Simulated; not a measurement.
# Cs2Be: a trial structure relaxed

Aim: relax Cs2Be from this start, CaCl2 type (Pnnm, No. 58), and see where it ends.

Method: DFT PBE, scalar-relativistic, plane waves, PAW.

**1. The structure to begin with**

The structure is orthorhombic, space group Pnnm (No. 58). The conventional cell has a = 6.688 Å, b = 6.891 Å, c = 4.501 Å, α = 90.00°, β = 90.00°, γ = 90.00°. Around Cs (site symmetry m) lie 3 Be at 2.90 to 2.96 Å. Around Be (site symmetry 2/m) lie 6 Cs at 2.90 to 2.96 Å.

As a file:

```cif
data_structure
_symmetry_space_group_name_H-M 'P 1'
_symmetry_Int_Tables_number 1
_cell_length_a 6.6877
_cell_length_b 6.8914
_cell_length_c 4.5014
_cell_angle_alpha 90.000
_cell_angle_beta 90.000
_cell_angle_gamma 90.000
_cell_volume 207.46
loop_
_atom_site_label
_atom_site_type_symbol
_atom_site_fract_x
_atom_site_fract_y
_atom_site_fract_z
_atom_site_occupancy
Cs1 Cs 0.22500 0.82500 0.50000 1
Cs2 Cs 0.72500 0.67500 0.00000 1
Cs3 Cs 0.77500 0.17500 0.50000 1
Cs4 Cs 0.27500 0.32500 0.00000 1
Be1 Be 0.50000 0.50000 0.50000 1
Be2 Be 0.00000 0.00000 0.00000 1
```

**2. A first look at the start**

input.yaml

```yaml
crystal:
  lattice:
    - [6.6877394178, 0.0, 0.0]
    - [0.0, 6.8913725091, 0.0]
    - [0.0, 0.0, 4.5013630697]
  atoms:
    - { symbol: Cs, position: [0.225, 0.825, 0.5] }
    - { symbol: Cs, position: [0.725, 0.675, 0.0] }
    - { symbol: Cs, position: [0.775, 0.175, 0.5] }
    - { symbol: Cs, position: [0.275, 0.325, 0.0] }
    - { symbol: Be, position: [0.5, 0.5, 0.5] }
    - { symbol: Be, position: [0.0, 0.0, 0.0] }
basis:
  ecutwfc: 420
kpoints:
  mp_grid: { grid: [4, 4, 4] }
hamiltonian:
  xc: pbe
scf:
  occupations: { method: gaussian, width: 0.1 }
  lower_state_search: "off"
output:
  forces: true
  stress: true
  eigenvalues: true
```

Started as:

```sh
$ dft run input.yaml --threads 1 --pin off --max-ram 2560MiB --backend cpu --events-out ev --progress --plain --runs-dir out
```

Output, cut to the lines that bear on the results:

```text
Warning: RAYON_NUM_THREADS=1 ignored (pool sized by the plan → 1); use --threads N
[...]
Pseudopotentials: kind: paw
Pseudopotential: Cs, paw, valence charge 9, recommended cutoff 420 eV (normal), Cs.paw
Pseudopotential: Be, paw, valence charge 2, recommended cutoff 420 eV (normal), Be.paw
Functional definition: PBE
[...]
Crystal: 6 atoms, lattice volume = 207.457 Å³
Basis set: ecut = 420 eV, 4075 PW (Γ), exchange–correlation on 90×96×64 points (8 copies of the dense FFT grid, shifted against one another)
Bands: 26, of which v1, the nominal top of the filled ones, is band 20 counted from 1 (19 counted from 0)
Symmetry: 8 space group operations
Space group: Pnnm (ITA 58), of the structure as read, at distance tolerance 5.9e-5 Å
[...]
SCF converged after 7 iterations
Free energy (F): -22859.768754 eV
[...]
E sigma→0 (E₀):  -22859.750725 eV
Entropy (-TS):   -0.036057 eV (-6.010 meV/atom)
Fermi energy:    7.590022 eV
[...]
--- Forces (eV/Å), atoms counted from 1 ---
  atom   1  Cs     0.18000637     0.13334060    -0.00000000
  atom   2  Cs     0.18000637    -0.13334060     0.00000000
  atom   3  Cs    -0.18000637    -0.13334060     0.00000000
  atom   4  Cs    -0.18000637     0.13334060    -0.00000000
  atom   5  Be     0.00000000     0.00000000    -0.00000000
  atom   6  Be     0.00000000     0.00000000    -0.00000000
[...]
--- Stress (GPa, compression-positive) ---
        8.732088      -0.000000       0.000000
       -0.000000       8.863645       0.000000
        0.000000       0.000000      10.207981
  P = ⅓ Tr σ = 9.2679 GPa (92.679 kbar)
--- Band table (eV; the first three rows and the last of 27) ---
[... band rows left out ...]
[...]
```

Wall time 5.6 s (1 thread of Intel Xeon 6975P-C (Granite Rapids), shared host); peak memory 0.52 GiB.

Read-out: pressure 9.3 GPa, largest force 0.22 eV/Å, gap on this mesh none (metal). Stress or forces are large, so a loose relaxation on a coarse mesh comes first.

**3. Rough relaxation on the coarse mesh**

input.yaml, as its differences from that of step 2:

```diff
@@ -25 +25,6 @@
   eigenvalues: true
+relax:
+  adjacent_minimum: "off"
+  f_tol: 0.04
+  max_steps: 70
+  cell: { stress_tol: 0.4 }
```

Started as:

```sh
$ dft run input.yaml --threads 1 --pin off --max-ram 2560MiB --backend cpu --events-out ev --progress --plain --runs-dir out
```

Output:

```text
Warning: RAYON_NUM_THREADS=1 ignored (pool sized by the plan → 1); use --threads N
Engine: dft, x86_64-unknown-linux-gnu
Pseudopotentials: kind: paw
Pseudopotential: Cs, paw, valence charge 9, recommended cutoff 420 eV (normal), Cs.paw
Pseudopotential: Be, paw, valence charge 2, recommended cutoff 420 eV (normal), Be.paw
Functional definition: PBE
  parameter kappa = 0.804
  parameter beta = 0.06672455060314922
  exchange = pbe_x(kappa = kappa, mu = beta*pi^2/3)
  correlation = pbe_c(beta = beta)
Crystal: 6 atoms, lattice volume = 207.457 Å³
Basis set: ecut = 420 eV, 4075 PW (Γ), exchange–correlation on 90×96×64 points (8 copies of the dense FFT grid, shifted against one another)
Bands: 26, of which v1, the nominal top of the filled ones, is band 20 counted from 1 (19 counted from 0)
Symmetry: 8 space group operations
Space group: Pnnm (ITA 58), of the structure as read, at distance tolerance 5.9e-5 Å
k-points: 27 of 64
Non-local potential: Cs, projectors of the file, l = 0: 3, l = 1: 2, l = 2: 2, l = 3: 2
Non-local potential: Be, projectors of the file, l = 0: 2, l = 1: 2, l = 2: 1
PAW form: soft (Blöchl's): semilocal exchange-correlation on the pseudo side does not see the compensation charge
PAW one-centre angular grid: Cs, 194 points (default); XC on 64 Gauss nodes
PAW one-centre angular grid: Be, 110 points (default); XC on 64 Gauss nodes
Initial density: superposition of atomic densities (neutral atoms: chi_scale 0, normalization atom), corrected by the library's trained network
Initial wavefunctions: pseudopotential atomic-orbital guess
Functional: x = pbe(κ = 0.804, μ = 0.2195149727645171), c = pbe(β = 0.06672455060314922)
SCF iter   1: F=—  HF=-22859.782637 eV  |F-HF|=—  |Δ(HF+E_count)|=         —  Δρ=3.21e-3  dr2=6.48e-2  ethr=1.77e-3  ⟨swp⟩=8.8  Hψ=4082  notcnv=0
preconditioner: auto → Kerker (q_TF=auto, 2.074 Å⁻¹)  [metal: Δε(μ)=0.049 eV  Ē_g=8.866 eV  σ=0.100 eV  W_gap=0.27  n_scr=34 (ndim 8)  ℏωp=14.6 eV  f_vac=0.000  D(μ)=7.39/eV (n_scr^D=62)]
SCF iter   2: F=—  HF=-22859.772608 eV  |F-HF|=—  |Δ(HF+E_count)|=   1.00e-2  Δρ=1.82e-3  dr2=2.06e-2  ethr=1.62e-4  ⟨swp⟩=1.0  Hψ=918  notcnv=0
SCF iter   3: F=—  HF=-22859.768606 eV  |F-HF|=—  |Δ(HF+E_count)|=   4.00e-3  Δρ=3.39e-4  dr2=3.30e-4  ethr=5.15e-5  ⟨swp⟩=2.7  Hψ=1078  notcnv=0
SCF iter   4: F=—  HF=-22859.768732 eV  |F-HF|=—  |Δ(HF+E_count)|=   1.26e-4  Δρ=1.22e-4  dr2=6.52e-5  ethr=8.25e-7  ⟨swp⟩=2.1  Hψ=1207  notcnv=0
SCF iter   5: F=—  HF=-22859.768751 eV  |F-HF|=—  |Δ(HF+E_count)|=   1.87e-5  Δρ=3.63e-5  dr2=6.88e-6  ethr=1.63e-7  ⟨swp⟩=2.8  Hψ=1214  notcnv=0  defer=1
SCF iter   6: F=—  HF=-22859.768754 eV  |F-HF|=—  |Δ(HF+E_count)|=   3.09e-6  Δρ=1.19e-5  dr2=6.55e-7  ethr=1.72e-8  ⟨swp⟩=2.6  Hψ=1076  notcnv=0  defer=1
SCF iter   7: F=-22859.768754 eV  HF=-22859.768754 eV  |F-HF|=1.51e-8  |Δ(HF+E_count)|=   2.49e-7  Δρ=3.07e-6  dr2=4.11e-8  ethr=2.50e-10  ⟨swp⟩=8.7  Hψ=3495  notcnv=0
SCF 1 converged in 7 iterations: F = -22859.768754 eV  dr2 = 4.11e-8
relax step   1: F+E_penalty+E_count = -22859.76875403 eV  Δ(F+E_penalty+E_count) = +0.000e0 eV  max|allowed force component| = 1.800e-1 eV/Å  Δτ_max = 0.0000 Å  P = +9.268 GPa  Ω = 207.457 Å³  (7 SCF iters, dr2 threshold 1.00e-7 eV, accepted)
Crystal: 6 atoms, lattice volume = 235.833 Å³
Basis set: ecut = 420 eV, 4591 PW (Γ), exchange–correlation on 90×96×64 points (8 copies of the dense FFT grid, shifted against one another)
Initial density: handed on by an earlier stage of this run
Initial wavefunctions: those handed on with the density
iter 1 solved again at ethr=8.68e-4 eV; its pass at ethr=3.10e-3 eV (dr2=3.47e-1 eV) is discarded
SCF iter   1: F=—  HF=-22861.258029 eV  |F-HF|=—  |Δ(HF+E_count)|=         —  Δρ=6.29e-3  dr2=3.51e-1  ethr=8.68e-4  ⟨swp⟩=1.0  Hψ=3972  notcnv=0
preconditioner: auto → Kerker (q_TF=auto, 2.030 Å⁻¹)  [metal: Δε(μ)=0.037 eV  Ē_g=8.867 eV  σ=0.100 eV  W_gap=0.21  n_scr=38 (ndim 8)  ℏωp=13.7 eV  f_vac=0.000  D(μ)=6.82/eV (n_scr^D=46)]
SCF iter   2: F=—  HF=-22861.186258 eV  |F-HF|=—  |Δ(HF+E_count)|=   7.18e-2  Δρ=3.59e-3  dr2=1.19e-1  ethr=8.68e-4  ⟨swp⟩=1.8  Hψ=772  notcnv=0
SCF iter   3: F=—  HF=-22861.153875 eV  |F-HF|=—  |Δ(HF+E_count)|=   3.24e-2  Δρ=5.85e-4  dr2=8.42e-4  ethr=2.98e-4  ⟨swp⟩=2.1  Hψ=992  notcnv=0
SCF iter   4: F=—  HF=-22861.154357 eV  |F-HF|=—  |Δ(HF+E_count)|=   4.82e-4  Δρ=1.43e-4  dr2=1.58e-4  ethr=2.11e-6  ⟨swp⟩=2.0  Hψ=1257  notcnv=0
SCF iter   5: F=—  HF=-22861.154546 eV  |F-HF|=—  |Δ(HF+E_count)|=   1.90e-4  Δρ=3.93e-5  dr2=9.73e-6  ethr=3.96e-7  ⟨swp⟩=2.0  Hψ=820  notcnv=0
SCF iter   6: F=—  HF=-22861.154550 eV  |F-HF|=—  |Δ(HF+E_count)|=   3.22e-6  Δρ=1.44e-5  dr2=1.45e-6  ethr=2.43e-8  ⟨swp⟩=2.8  Hψ=1100  notcnv=0
SCF iter   7: F=-22861.154550 eV  HF=-22861.154550 eV  |F-HF|=4.56e-8  |Δ(HF+E_count)|=   6.72e-7  Δρ=3.80e-6  dr2=7.56e-8  ethr=1.50e-9  ⟨swp⟩=6.6  Hψ=3296  notcnv=0
SCF 2 converged in 7 iterations: F = -22861.154550 eV  dr2 = 7.56e-8
relax step   2: F+E_penalty+E_count = -22861.15455033 eV  Δ(F+E_penalty+E_count) = -1.386e0 eV  max|allowed force component| = 1.511e-1 eV/Å  Δτ_max = 0.0308 Å  P = +6.241 GPa  Ω = 235.833 Å³  energy of the carried Pulay correction = -5.839e-4 eV  (7 SCF iters, dr2 threshold 6.00e-7 eV, accepted)
Crystal: 6 atoms, lattice volume = 269.408 Å³
Basis set: ecut = 420 eV, 5265 PW (Γ), exchange–correlation on 90×96×64 points (8 copies of the dense FFT grid, shifted against one another)
iter 1 solved again at ethr=7.09e-4 eV; its pass at ethr=3.10e-3 eV (dr2=2.84e-1 eV) is discarded
SCF iter   1: F=—  HF=-22862.311994 eV  |F-HF|=—  |Δ(HF+E_count)|=         —  Δρ=5.06e-3  dr2=2.87e-1  ethr=7.09e-4  ⟨swp⟩=1.0  Hψ=4026  notcnv=0
preconditioner: auto → Kerker (q_TF=auto, 1.985 Å⁻¹)  [metal: Δε(μ)=0.075 eV  Ē_g=8.807 eV  σ=0.100 eV  W_gap=0.40  n_scr=38 (ndim 8)  ℏωp=12.8 eV  f_vac=0.000  D(μ)=5.51/eV (n_scr^D=38)]
SCF iter   2: F=—  HF=-22862.254604 eV  |F-HF|=—  |Δ(HF+E_count)|=   5.74e-2  Δρ=2.94e-3  dr2=1.01e-1  ethr=7.09e-4  ⟨swp⟩=1.5  Hψ=724  notcnv=0
SCF iter   3: F=—  HF=-22862.226285 eV  |F-HF|=—  |Δ(HF+E_count)|=   2.83e-2  Δρ=5.15e-4  dr2=9.05e-4  ethr=2.54e-4  ⟨swp⟩=2.1  Hψ=935  notcnv=0
SCF iter   4: F=—  HF=-22862.226725 eV  |F-HF|=—  |Δ(HF+E_count)|=   4.39e-4  Δρ=1.16e-4  dr2=1.15e-4  ethr=2.26e-6  ⟨swp⟩=2.1  Hψ=1263  notcnv=0
SCF iter   5: F=—  HF=-22862.227099 eV  |F-HF|=—  |Δ(HF+E_count)|=   3.74e-4  Δρ=4.19e-5  dr2=1.34e-5  ethr=2.87e-7  ⟨swp⟩=2.0  Hψ=819  notcnv=0
SCF iter   6: F=—  HF=-22862.227103 eV  |F-HF|=—  |Δ(HF+E_count)|=   4.49e-6  Δρ=1.66e-5  dr2=2.30e-6  ethr=3.35e-8  ⟨swp⟩=2.2  Hψ=892  notcnv=0
SCF iter   7: F=-22862.227104 eV  HF=-22862.227104 eV  |F-HF|=7.96e-8  |Δ(HF+E_count)|=   1.14e-6  Δρ=4.26e-6  dr2=1.07e-7  ethr=1.50e-9  ⟨swp⟩=7.7  Hψ=3383  notcnv=0
SCF 3 converged in 7 iterations: F = -22862.227104 eV  dr2 = 1.07e-7
relax step   3: F+E_penalty+E_count = -22862.22710423 eV  Δ(F+E_penalty+E_count) = -1.073e0 eV  max|allowed force component| = 1.075e-1 eV/Å  Δτ_max = 0.0492 Å  P = +3.839 GPa  Ω = 269.408 Å³  energy of the carried Pulay correction = -1.186e-3 eV  (7 SCF iters, dr2 threshold 6.00e-7 eV, accepted)
[... 12 lines left out ...]
relax step   4: F+E_penalty+E_count = -22862.92485505 eV  Δ(F+E_penalty+E_count) = -6.978e-1 eV  max|allowed force component| = 6.547e-2 eV/Å  Δτ_max = 0.0592 Å  P = +2.112 GPa  Ω = 306.211 Å³  energy of the carried Pulay correction = -1.757e-3 eV  (7 SCF iters, dr2 threshold 6.00e-7 eV, accepted)
[... 12 lines left out ...]
relax step   5: F+E_penalty+E_count = -22863.30452970 eV  Δ(F+E_penalty+E_count) = -3.797e-1 eV  max|allowed force component| = 3.206e-2 eV/Å  Δτ_max = 0.0629 Å  P = +0.937 GPa  Ω = 345.330 Å³  energy of the carried Pulay correction = -2.283e-3 eV  (7 SCF iters, dr2 threshold 6.00e-7 eV, accepted)
[... 12 lines left out ...]
relax step   6: F+E_penalty+E_count = -22863.43941758 eV  Δ(F+E_penalty+E_count) = -1.349e-1 eV  max|allowed force component| = 5.524e-3 eV/Å  Δτ_max = 0.0582 Å  P = +0.177 GPa  Ω = 383.834 Å³  energy of the carried Pulay correction = -2.736e-3 eV  (7 SCF iters, dr2 threshold 6.00e-7 eV, accepted)
[... 13 lines left out ...]
relax step   7: F+E_penalty+E_count = -22863.44743467 eV  Δ(F+E_penalty+E_count) = -8.017e-3 eV  max|allowed force component| = 3.400e-3 eV/Å  Δτ_max = 0.0143 Å  P = +0.019 GPa  Ω = 395.193 Å³  energy of the carried Pulay correction = -2.859e-3 eV  (8 SCF iters, accepted)
Basis set: ecut = 420 eV, 7685 PW (Γ), exchange–correlation on 120×120×80 points (8 copies of the dense FFT grid, shifted against one another)
Initial wavefunctions: pseudopotential atomic-orbital guess (no wavefunctions were taken with the density)
iter 1 solved again at ethr=4.33e-6 eV; its pass at ethr=3.10e-3 eV (dr2=1.73e-3 eV) is discarded
SCF iter   1: F=—  HF=-22863.539886 eV  |F-HF|=—  |Δ(HF+E_count)|=         —  Δρ=8.22e-4  dr2=4.46e-4  ethr=4.33e-6  ⟨swp⟩=3.1  Hψ=5452  notcnv=0
preconditioner: auto → Kerker (q_TF=auto, 1.863 Å⁻¹)  [metal: Δε(μ)=0.079 eV  Ē_g=8.641 eV  σ=0.100 eV  W_gap=0.42  n_scr=42 (ndim 8)  ℏωp=10.6 eV  f_vac=0.000  D(μ)=4.23/eV (n_scr^D=18)]
SCF iter   2: F=—  HF=-22863.540885 eV  |F-HF|=—  |Δ(HF+E_count)|=   9.99e-4  Δρ=4.39e-4  dr2=1.29e-4  ethr=1.12e-6  ⟨swp⟩=2.3  Hψ=1169  notcnv=0
SCF iter   3: F=—  HF=-22863.541299 eV  |F-HF|=—  |Δ(HF+E_count)|=   4.14e-4  Δρ=1.19e-5  dr2=5.33e-7  ethr=3.23e-7  ⟨swp⟩=2.0  Hψ=1245  notcnv=0
SCF iter   4: F=—  HF=-22863.541175 eV  |F-HF|=—  |Δ(HF+E_count)|=   1.25e-4  Δρ=3.29e-6  dr2=1.42e-7  ethr=1.33e-9  ⟨swp⟩=2.9  Hψ=1192  notcnv=0
SCF iter   5: F=—  HF=-22863.541175 eV  |F-HF|=—  |Δ(HF+E_count)|=   6.47e-8  Δρ=1.54e-6  dr2=5.24e-8  ethr=3.54e-10  ⟨swp⟩=2.0  Hψ=758  notcnv=0
SCF iter   6: F=-22863.541175 eV  HF=-22863.541175 eV  |F-HF|=3.53e-10  |Δ(HF+E_count)|=   3.99e-9  Δρ=5.81e-7  dr2=3.43e-9  ethr=9.60e-12  ⟨swp⟩=3.4  Hψ=3021  notcnv=0
SCF 8 converged in 6 iterations: F = -22863.541175 eV  dr2 = 3.43e-9
relax step   8: F+E_penalty+E_count = -22863.54117471 eV  Δ(F+E_penalty+E_count) = -9.374e-2 eV  max|allowed force component| = 3.413e-3 eV/Å  Δτ_max = 0.0000 Å  P = +0.239 GPa  Ω = 395.193 Å³  stress off target by 3.04e-1 GPa  SCF on the basis re-selected at this cell (its energy is not comparable with the rows above)  (6 SCF iters)
basis re-selected at this cell: Δ(F+E_penalty+E_count) = -9.374e-2 eV, ΔP = +0.220 GPa vs the last step (what re-selecting the basis moved, of the pressure what is left beyond the Pulay correction that the steps carried, after the strain that the cell walked since its last selection, with what the two solves' SCF thresholds leave and, on support functions, any second-order correction that the steps lacked; it is no measure of the basis error at this ecutwfc). The dense FFT grid was sized anew with the basis: this SCF ran on 60×60×40 points, the steps before it on 45×48×32, so part of this shift can come from that change (see relax.cell in the input reference). This SCF's stress stands 3.04e-1 GPa from its target on what of the cell is left free (relax.cell.stress_tol is 4.00e-1 GPa) and its largest allowed force component is 3.41e-3 eV/Å (relax.f_tol is 4.00e-2 eV/Å): within both
SCF converged after 6 iterations
Free energy (F): -22863.541175 eV
Harris-Foulkes:  -22863.541175 eV  (|F-HF|=3.53e-10)
Internal energy: -22863.520062 eV  (E = F + TS)
E sigma→0 (E₀):  -22863.530619 eV
Entropy (-TS):   -0.021112 eV (-3.519 meV/atom)
Fermi energy:    2.889595 eV
--- Per-component energies (eV) ---
  E_band       = -320.028634
  E_kinetic    = 591.783104
  E_local      = -1406.770351  (includes V_loc(G=0)·N_el)
  E_nonlocal   = 133.832240
  E_hartree    = 490.363672
  E_xc         = -725.936329
  E_vxc        = -533.246684  (∫ρ·V_xc dr)
  E_paw        = -20386.360032  (= ΣΔE_a)
  E_vpaw       = -86.353124  (= ΣTr[D̂ρ^β])
  E_aug_tail   = -0.000006  (compensation charges beyond the density's cutoff)
  E_ewald      = -1560.432361
  E_smearing   = -0.021112  (= −TS)
  E_closure    = -0.000000  (closes the sum)
  Σ components = -22863.541175   (vs F -22863.541175, Δ=0.00e0)
--- Forces (eV/Å), atoms counted from 1 ---
  atom   1  Cs     0.00048681    -0.00341317    -0.00000000
  atom   2  Cs     0.00048681     0.00341317    -0.00000000
  atom   3  Cs    -0.00048681     0.00341317     0.00000000
  atom   4  Cs    -0.00048681    -0.00341317     0.00000000
  atom   5  Be     0.00000000     0.00000000     0.00000000
  atom   6  Be     0.00000000     0.00000000     0.00000000
  max |Σ_I F_I| component: 6.51e-19 eV/Å
--- Stress (GPa, compression-positive) ---
        0.304335       0.000000      -0.000000
        0.000000       0.220296      -0.000000
       -0.000000      -0.000000       0.191582
  P = ⅓ Tr σ = 0.2387 GPa (2.387 kbar)
--- Band table (eV; the first three rows and the last of 27) ---
  k-point 0: bands = ["-20.2321", "-20.2154", "-20.2142", "-20.2105", "-7.2558", "-7.2090", "-7.1754", "-7.1011", "-7.0840", "-7.0641", "-7.0126", "-6.9869", "-6.9867", "-6.9755", "-6.9516", "-6.9410", "-0.3196", "0.5117", "2.4382", "2.6277", "3.1781", "3.3693", "3.4267", "3.6781", "4.0630", "4.1016"]
  k-point 1: bands = ["-20.2285", "-20.2159", "-20.2138", "-20.2103", "-7.2287", "-7.1813", "-7.1452", "-7.1195", "-7.1011", "-7.0566", "-7.0449", "-7.0445", "-7.0301", "-7.0050", "-6.9588", "-6.9581", "-0.0666", "0.5191", "2.7265", "2.8206", "2.9620", "3.4188", "3.4676", "3.6672", "3.8365", "4.1324"]
  k-point 2: bands = ["-20.2213", "-20.2213", "-20.2111", "-20.2111", "-7.1698", "-7.1698", "-7.1337", "-7.1337", "-7.0917", "-7.0917", "-7.0694", "-7.0694", "-7.0613", "-7.0613", "-6.9742", "-6.9742", "0.3595", "0.3595", "2.7484", "2.7484", "3.3785", "3.3785", "3.5225", "3.5225", "4.1254", "4.1254"]
  k-point 26: bands = ["-20.2167", "-20.2167", "-20.2157", "-20.2157", "-7.2176", "-7.2176", "-7.2017", "-7.2017", "-7.0659", "-7.0659", "-7.0361", "-7.0361", "-6.9978", "-6.9978", "-6.9741", "-6.9741", "0.3518", "0.3518", "2.9140", "2.9140", "2.9792", "2.9792", "3.5625", "3.5625", "4.1505", "4.1505"]
--- Relaxed structure (7 steps of the walk, 7 accepted, 1 SCFs on fresh bases) ---
  F+E_penalty+E_count = -22863.54117471 eV   max|allowed force component| = 3.413e-3 eV/Å   (the final SCF, on the basis selected at the relaxed cell)
  cell:  # Å, volume = 395.1927 Å³
    - [8.35241026684283, 2.7196945896894775e-35, -8.730219632903223e-33]
    - [2.8025058031790935e-35, 8.542346647033286, 3.92350812445073e-34]
    - [-1.1898663829962633e-33, 2.562789132607336e-34, 5.538853789789651]
  atoms:
    - { symbol: Cs, position: [0.24728865591929766, 0.8535492657221294, 0.49999999999999994] }
    - { symbol: Cs, position: [0.7472886559192976, 0.6464507342778704, 3.6557075703666476e-34] }
    - { symbol: Cs, position: [0.7527113440807026, 0.14645073427787042, 0.49999999999999994] }
    - { symbol: Cs, position: [0.2527113440807024, 0.3535492657221295, -9.146511260329115e-34] }
    - { symbol: Be, position: [0.5, 0.5, 0.49999999999999994] }
    - { symbol: Be, position: [4.323143610529266e-19, 1.6781596348053252e-19, 7.810579112548069e-35] }
```

Wall time 58 s (1 thread of Intel Xeon 6975P-C (Granite Rapids), shared host); peak memory 0.7 GiB.

Relaxation path:

```
step  E - E(step 1) (eV/cell)  largest force component (eV/Å)  pressure (GPa)  volume (Å³)
   1                   0.0000                          0.1800            9.27       207.46
   2                  -1.3858                          0.1511            6.24       235.83
   3                  -2.4584                          0.1075            3.84       269.41
   4                  -3.1561                          0.0655            2.11       306.21
   5                  -3.5358                          0.0321            0.94       345.33
   6                  -3.6707                          0.0055            0.18       383.83
   7                  -3.6787                          0.0034            0.02       395.19
   8                  -3.7724                          0.0034            0.24       395.19
```

Step 1 is the start. Step 8 repeats the geometry before it on a plane-wave basis chosen anew for that cell, so its energy need not be comparable with the rows above.

|  | before | after | change |
| --- | --- | --- | --- |
| a (Å) | 6.688 | 8.352 | +24.9 % |
| b (Å) | 6.891 | 8.542 | +24.0 % |
| c (Å) | 4.501 | 5.539 | +23.0 % |
| volume (Å³/atom) | 34.58 | 65.87 | +90.5 % |
| shortest distance (Å) | 2.898 | 3.674 | +26.8 % |
| space group (0.01 Å) | Pnnm | Pnnm | same |

Forces and stress were held to the start's 8 operations: a distortion of lower symmetry was not tested.

(Part 1 of 3 ends here.)
